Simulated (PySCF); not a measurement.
# C₅H₈Cl₂CrP: ligand-field states, part 2 of 2

PySCF 2.14.0. Atoms count from 0. Earlier steps stand in the parts before.

### Step 4. Ligand-field states: state-averaged CASSCF (soc bare)

The job: settings as JSON, then the geometry in Å.

```
{"job": {"kind": "lf", "basis": {"metal": "x2c-TZVPall", "ligand": "x2c-SVPall"}, "nevpt": true, "tol": 5, "soc": "bare"}, "charge": 0, "metal": "Cr", "open_shell": "d3"}
Cr     0.000000     0.000000     0.000000
C      1.349687     0.000000     1.830809
C      0.553225    -1.187229     1.847943
C     -0.806092    -0.796016     1.964146
C     -0.859077     0.623327     1.982824
C      0.479249     1.113740     1.912685
H      2.434189     0.043968     1.741701
H      0.917476    -2.209854     1.768592
H     -1.662590    -1.466447     1.940069
H     -1.760940     1.232308     2.007917
H      0.767895     2.160706     1.850882
Cl    -0.145691     1.928803    -1.162608
Cl    -1.276478    -1.430841    -1.187286
P      1.716772    -0.571513    -1.635770
H      2.928989     0.161914    -1.737387
H      1.218218    -0.405201    -2.944222
H      2.242038    -1.887571    -1.734356
```

Method: state-averaged CASSCF of the metal d shell, SC-NEVPT2 on the averaged canonical orbitals, state-interaction spin-orbit coupling.

What it wrote:

```text
basis functions 212, electrons 111, active (3e, 5o)
stage 1: DIIS on the effective Fock matrix, level shift 0.30
cycle   1  E = -2506.1689950182  dE = -2.506e+03  max|g| = 3.255e-01
cycle   2  E = -2506.2892522939  dE = -1.203e-01  max|g| = 2.346e-01
cycle   3  E = -2502.9578089046  dE =  3.331e+00  max|g| = 1.832e+00
cycle   4  E = -2504.1965659041  dE = -1.239e+00  max|g| = 1.420e+00
cycle   5  E = -2504.2770560272  dE = -8.049e-02  max|g| = 1.256e+00
cycle   6  E = -2504.4207794449  dE = -1.437e-01  max|g| = 1.182e+00
cycle   7  E = -2504.5088679763  dE = -8.809e-02  max|g| = 1.294e+00
cycle   8  E = -2504.5018978856  dE =  6.970e-03  max|g| = 1.469e+00
cycle   9  E = -2504.4526808748  dE =  4.922e-02  max|g| = 1.512e+00
cycle  10  E = -2504.3981867843  dE =  5.449e-02  max|g| = 1.539e+00
cycle  11  E = -2504.4884614424  dE = -9.027e-02  max|g| = 1.083e+00
cycle  12  E = -2503.9199629460  dE =  5.685e-01  max|g| = 1.408e+00
cycle  13  E = -2504.3360986493  dE = -4.161e-01  max|g| = 1.248e+00
cycle  14  E = -2505.0464950965  dE = -7.104e-01  max|g| = 1.081e+00
cycle  15  E = -2505.9183522291  dE = -8.719e-01  max|g| = 4.292e-01
stage 2: quasi-Newton rotations from the point of smallest gradient
cycle  18  E = -2506.4010516433  dE = -1.118e-01  max|g| = 7.034e-02
cycle  19  E = -2506.4313414003  dE = -3.029e-02  max|g| = 1.381e-02
cycle  20  E = -2506.4346199030  dE = -3.279e-03  max|g| = 1.037e-02
cycle  21  E = -2506.4352058484  dE = -5.859e-04  max|g| = 3.344e-03
cycle  22  E = -2506.4352629650  dE = -5.712e-05  max|g| = 8.693e-04
cycle  23  E = -2506.4352700060  dE = -7.041e-06  max|g| = 4.655e-04
cycle  24  E = -2506.4352712090  dE = -1.203e-06  max|g| = 2.250e-04
cycle  25  E = -2506.4352714694  dE = -2.603e-07  max|g| = 7.055e-05
cycle  26  E = -2506.4352715091  dE = -3.969e-08  max|g| = 2.295e-05
cycle  27  E = -2506.4352715139  dE = -4.849e-09  max|g| = 9.015e-06
converged average energy = -2506.4352715139

 mult deg   label        CASSCF/cm-1   NEVPT2/cm-1
   4   1   4F                  0.0           0.0
   2   1   2G              15491.5       12739.7
   2   1   2G              16157.0       13947.7
   2   1   2G              17161.5       14736.8
   4   1   4F              11647.6       15499.2
   2   1   2G              18232.7       16031.8
   4   1   4F              12657.7       16811.4
   2   1   2G              20240.4       18115.5
   4   1   4F              13560.6       18134.7
   4   1   4F              15303.2       19330.2
   2   1   2G              22712.0       21505.9
   4   1   4P              23797.4       26559.5
   2   1   2G              26281.1       26820.3
   4   1   4F              22773.8       28045.8
   2   1   2G              27349.2       28411.0
   2   1   2H              27881.4       28736.6
   2   1   2G              27230.2       28988.6
   2   1   2G              27392.0       29283.7
   2   1   2H              29722.1       31180.5
   2   1   2H              31406.2       32518.7
   2   1   2H              30620.6       32583.4
   2   1   2H              30542.9       32926.6
   4   1   4P              30496.5       33958.8
   2   1   2H              31953.1       34565.3
   2   1   2H              33019.4       35074.5
   4   1   4F              29481.9       35865.8
   2   1   2H              34337.1       36263.6
   2   1   2H              36071.7       37848.5
   2   1   2H              38027.0       38621.1
   2   1   2H              37258.8       39440.3
   2   1   2H              39327.2       41079.4
   4   1   4P              38414.0       42973.2
   2   1   2F              45525.3       45138.6
   2   1   2D              41814.9       45805.9
   2   1   2F              45889.0       46669.0
   2   1   2H              42956.5       46976.7
   2   1   2G              42766.1       47566.4
   2   1   2H              44663.6       49071.4
   2   1   2F              47211.0       50162.1
   2   1   2G              46537.5       50569.6
   2   1   2F              50377.0       52448.1
   2   1   2F              52965.8       52513.4
   2   1   2F              51110.9       52969.0
   2   1   2F              54508.5       56570.2
   2   1   2F              55209.2       57353.6
   2   1   2D              67459.5       64209.1
   2   1   2D              67832.9       64774.7
   2   1   2D              73544.7       71909.4
   2   1   2D              74425.6       72102.8
   2   1   2D              72994.0       72695.2

spin-orbit levels / cm-1
      0.00  x2  4F 1.00
     22.14  x2  4F 1.00
  12721.50  x2  2G 0.99
  13911.55  x2  2G 0.97
  14516.36  x2  2G 0.82 4F 0.15
  15506.17  x2  4F 0.93 2G 0.05
  15649.96  x2  4F 0.80 2G 0.11 2G 0.07
  16002.54  x2  2G 0.78 4F 0.09 4F 0.04
  16810.73  x2  4F 0.92 4F 0.05
  16846.96  x2  4F 0.93
  17997.55  x2  2G 0.61 4F 0.36
  18195.05  x2  4F 0.80 4F 0.07 2G 0.06
  18301.91  x2  4F 0.64 2G 0.30
  19388.70  x2  4F 0.96
  19543.82  x2  4F 0.90 4F 0.08
  21609.36  x2  2G 0.97
  26492.08  x2  4P 0.89 2G 0.06
  26592.90  x2  4P 0.96
  26806.43  x2  2G 0.83 4P 0.09 4F 0.06
  27970.74  x2  4F 0.84 2H 0.06 2G 0.04
  28115.74  x2  4F 0.82 2G 0.09 2G 0.06
  28533.79  x2  2G 0.80 4F 0.10 2H 0.05
  28827.44  x2  2H 0.75 2G 0.12 4F 0.04
  29083.71  x2  2G 0.71 2H 0.11 4F 0.10
  29391.56  x2  2G 0.85 2G 0.10
  31167.87  x2  2H 0.96
  32474.76  x2  2H 0.65 2H 0.24 2H 0.06
  32606.24  x2  2H 0.72 2H 0.20 2H 0.05
  33019.94  x2  2H 0.85 2H 0.10
  34024.55  x2  4P 0.95
```

Wall time 34 s (1 thread of Intel Xeon Platinum 8259CL at 2.50GHz, shared host); peak memory 0.73 GiB.

Warnings kept with the result: strongly covalent, metal-shell active space is small for this complex.

From this job:

```csv
quantity,value
spin-orbit constant ζ,452 cm⁻¹
```

Powder susceptibility:

```csv
T (K),χT (cm³ K/mol),μ(eff)
2,1.143,3.02
20,1.647,3.63
100,1.775,3.77
300,1.798,3.79
```

### Step 5. Ligand-field states: state-averaged CASSCF (avg hs)

The job, as its differences from that of step 4:

```diff
@@ -1,2 +1,2 @@
-{"job": {"kind": "lf", "basis": {"metal": "x2c-TZVPall", "ligand": "x2c-SVPall"}, "nevpt": true, "tol": 5, "soc": "bare"}, "charge": 0, "metal": "Cr", "open_shell": "d3"}
+{"job": {"kind": "lf", "basis": {"metal": "x2c-TZVPall", "ligand": "x2c-SVPall"}, "nevpt": true, "tol": 5, "avg": "hs"}, "charge": 0, "metal": "Cr", "open_shell": "d3"}
 Cr     0.000000     0.000000     0.000000
```

Level: state-averaged CASSCF of the metal d shell, SC-NEVPT2 on the averaged canonical orbitals, state-interaction spin-orbit coupling.

What it wrote:

```text
basis functions 212, electrons 111, active (3e, 5o)
stage 1: DIIS on the effective Fock matrix, level shift 0.30
cycle   1  E = -2506.2109045344  dE = -2.506e+03  max|g| = 3.278e-01
cycle   2  E = -2506.3369439306  dE = -1.260e-01  max|g| = 2.324e-01
cycle   3  E = -2502.6648180383  dE =  3.672e+00  max|g| = 1.711e+00
cycle   4  E = -2504.0237195203  dE = -1.359e+00  max|g| = 1.247e+00
cycle   5  E = -2503.9529806459  dE =  7.074e-02  max|g| = 1.454e+00
cycle   6  E = -2503.7624026713  dE =  1.906e-01  max|g| = 1.538e+00
cycle   7  E = -2503.3757080804  dE =  3.867e-01  max|g| = 1.684e+00
cycle   8  E = -2502.9670211925  dE =  4.087e-01  max|g| = 1.786e+00
cycle   9  E = -2502.9234067751  dE =  4.361e-02  max|g| = 1.355e+00
cycle  10  E = -2503.0732483893  dE = -1.498e-01  max|g| = 1.439e+00
cycle  11  E = -2503.1233741769  dE = -5.013e-02  max|g| = 1.243e+00
cycle  12  E = -2502.4207472012  dE =  7.026e-01  max|g| = 2.096e+00
cycle  13  E = -2502.2804418099  dE =  1.403e-01  max|g| = 1.206e+00
cycle  14  E = -2503.8999680981  dE = -1.620e+00  max|g| = 1.006e+00
cycle  15  E = -2505.2654490415  dE = -1.365e+00  max|g| = 4.550e-01
stage 2: quasi-Newton rotations from the point of smallest gradient
cycle  18  E = -2506.4553866542  dE = -1.184e-01  max|g| = 6.974e-02
cycle  19  E = -2506.4920709619  dE = -3.668e-02  max|g| = 1.652e-02
cycle  20  E = -2506.4969471289  dE = -4.876e-03  max|g| = 9.420e-03
cycle  21  E = -2506.4973832688  dE = -4.361e-04  max|g| = 3.662e-03
cycle  22  E = -2506.4974372853  dE = -5.402e-05  max|g| = 9.429e-04
cycle  23  E = -2506.4974440745  dE = -6.789e-06  max|g| = 4.821e-04
cycle  24  E = -2506.4974451465  dE = -1.072e-06  max|g| = 2.142e-04
cycle  25  E = -2506.4974454440  dE = -2.975e-07  max|g| = 6.154e-05
cycle  26  E = -2506.4974454760  dE = -3.198e-08  max|g| = 2.728e-05
cycle  27  E = -2506.4974454807  dE = -4.677e-09  max|g| = 7.385e-06
converged average energy = -2506.4974454807

 mult deg   label        CASSCF/cm-1   NEVPT2/cm-1
   4   1   4F                  0.0           0.0
   2   1   2G              16072.8       13237.1
   2   1   2G              16729.4       14311.9
   4   1   4F              11686.3       14949.1
   2   1   2G              17694.7       15090.3
   4   1   4F              12711.4       16196.9
   2   1   2G              18803.6       16319.9
   4   1   4F              13590.2       17427.1
   2   1   2G              20857.9       18416.1
   4   1   4F              15407.4       18747.9
   2   1   2G              23361.3       21637.1
   4   1   4P              24158.4       26153.2
   2   1   2G              26936.4       27000.2
   4   1   4F              22940.2       27321.3
   2   1   2G              28076.6       28294.8
   2   1   2H              28610.6       28585.8
   2   1   2G              28012.2       28849.6
   2   1   2G              27890.7       28867.6
   2   1   2H              30474.1       31016.2
   2   1   2H              31389.2       32267.8
   2   1   2H              32155.9       32298.4
   2   1   2H              31267.6       32704.0
   4   1   4P              30977.5       33061.1
   2   1   2H              32692.3       34189.0
   4   1   4F              29759.3       34528.9
   2   1   2H              33783.6       34813.6
   2   1   2D              35095.6       35932.2
   2   1   2H              36946.9       37610.0
   2   1   2H              38988.8       38575.3
   2   1   2H              38128.0       39300.2
   2   1   2H              40263.4       40946.6
   4   1   4P              38829.0       41906.9
   2   1   2F              46735.6       44895.5
   2   1   2D              42615.8       45144.9
   2   1   2F              47021.6       45981.0
   2   1   2H              43764.6       46523.8
   2   1   2G              43514.7       46847.2
   2   1   2H              45489.7       48754.0
   2   1   2F              48220.6       49521.3
   2   1   2F              47460.3       49581.8
   2   1   2F              51417.6       51759.9
   2   1   2F              52187.2       52330.2
   2   1   2F              54120.5       52373.8
   2   1   2F              55637.8       55894.6
   2   1   2F              56259.8       56819.7
   2   1   2D              69284.8       63946.8
   2   1   2D              69647.6       64473.6
   2   1   2D              75268.5       71275.8
   2   1   2D              76248.8       71654.7
   2   1   2D              74614.4       71876.8

spin-orbit levels / cm-1
      0.00  x2  4F 1.00
      5.94  x2  4F 1.00
  13226.55  x2  2G 0.99
  14292.86  x2  2G 0.98
  14778.46  x2  4F 0.62 2G 0.36
  14959.50  x2  4F 0.99
  15237.85  x2  2G 0.61 4F 0.37
  16147.77  x2  4F 0.74 2G 0.25
  16210.47  x2  4F 0.97
  16340.23  x2  2G 0.69 4F 0.24 4F 0.05
  17433.63  x2  4F 0.98
  17474.74  x2  4F 0.93 2G 0.04
  18409.98  x2  2G 0.97
  18768.35  x2  4F 0.98
  18813.26  x2  4F 0.96
  21663.88  x2  2G 0.99
  26136.64  x2  4P 0.98
  26163.81  x2  4P 0.99
  26920.83  x2  2G 0.80 4F 0.19
  27317.57  x2  4F 0.98
  27419.94  x2  4F 0.80 2G 0.19
  28314.11  x2  2G 0.97
  28602.23  x2  2H 0.94
  28849.83  x2  2G 0.58 2G 0.37 2H 0.03
  28923.13  x2  2G 0.60 2G 0.38
  31004.86  x2  2H 0.98
  32218.96  x2  2H 0.84 2H 0.09 4P 0.04
  32320.03  x2  2H 0.89 2H 0.09
  32727.91  x2  2H 0.95
  33089.30  x2  4P 0.98
```

It took 40 s on 1 thread of Intel Xeon Platinum 8259CL at 2.50GHz, shared host; peak memory 0.73 GiB.

From this job:

```csv
quantity,value
spin-orbit constant ζ,239 cm⁻¹
```

Powder susceptibility:

```csv
T (K),χT (cm³ K/mol),μ(eff)
2,1.417,3.37
20,1.811,3.81
100,1.830,3.83
300,1.847,3.84
```

### Step 6. The runs side by side

From the NEVPT2 states (cm⁻¹; the spread is that of the fitted one-electron ligand-field levels):

```csv
step,setting,ground state,next state,orbital spread,Racah B,ζ,"μ(eff), 300 K"
3,as given,4F,2G at 12740,16698,872,230,3.85
4,soc bare,4F,2G at 12740,16698,872,452,3.79
5,avg hs,4F,2G at 13237,16097,875,239,3.84
```

### Step 7. What came out

The summary covers parts 1 to 2.

| quantity | value |
| --- | --- |
| point group | C1 |
| rotational constants (main isotopes) | 1.03, 0.79, 0.71 GHz |
| spin-orbit constant ζ (step 3, state-averaged CASSCF) | 230 cm⁻¹ |
| ground multiplicity, μ(eff) at 300 K (step 3, 8 donors at 2.25 to 2.44 Å) | 4, 3.85 μB |
| ground multiplicity, μ(eff) at 300 K (step 4, 8 donors at 2.25 to 2.44 Å) | 4, 3.79 μB |
| ground multiplicity, μ(eff) at 300 K (step 5, 8 donors at 2.25 to 2.44 Å) | 4, 3.84 μB |

What this shows: Relaxing lowered the energy by 0.499 eV in 15 steps; the close pair that moved most is Cr0–P13, from 2.346 to 2.439 Å. No frequency check was run at this level, so the end point may be a saddle. In step 3, χT goes from 1.44 at 2 K to 1.85 cm³ K/mol at 300 K, as higher levels fill or mix in. The bare spin-orbit operator lacks the screening by other electrons, so its ζ comes out too large. The bonding is strongly covalent, and an active space of the metal's shell alone is small for it, so these values are rough.
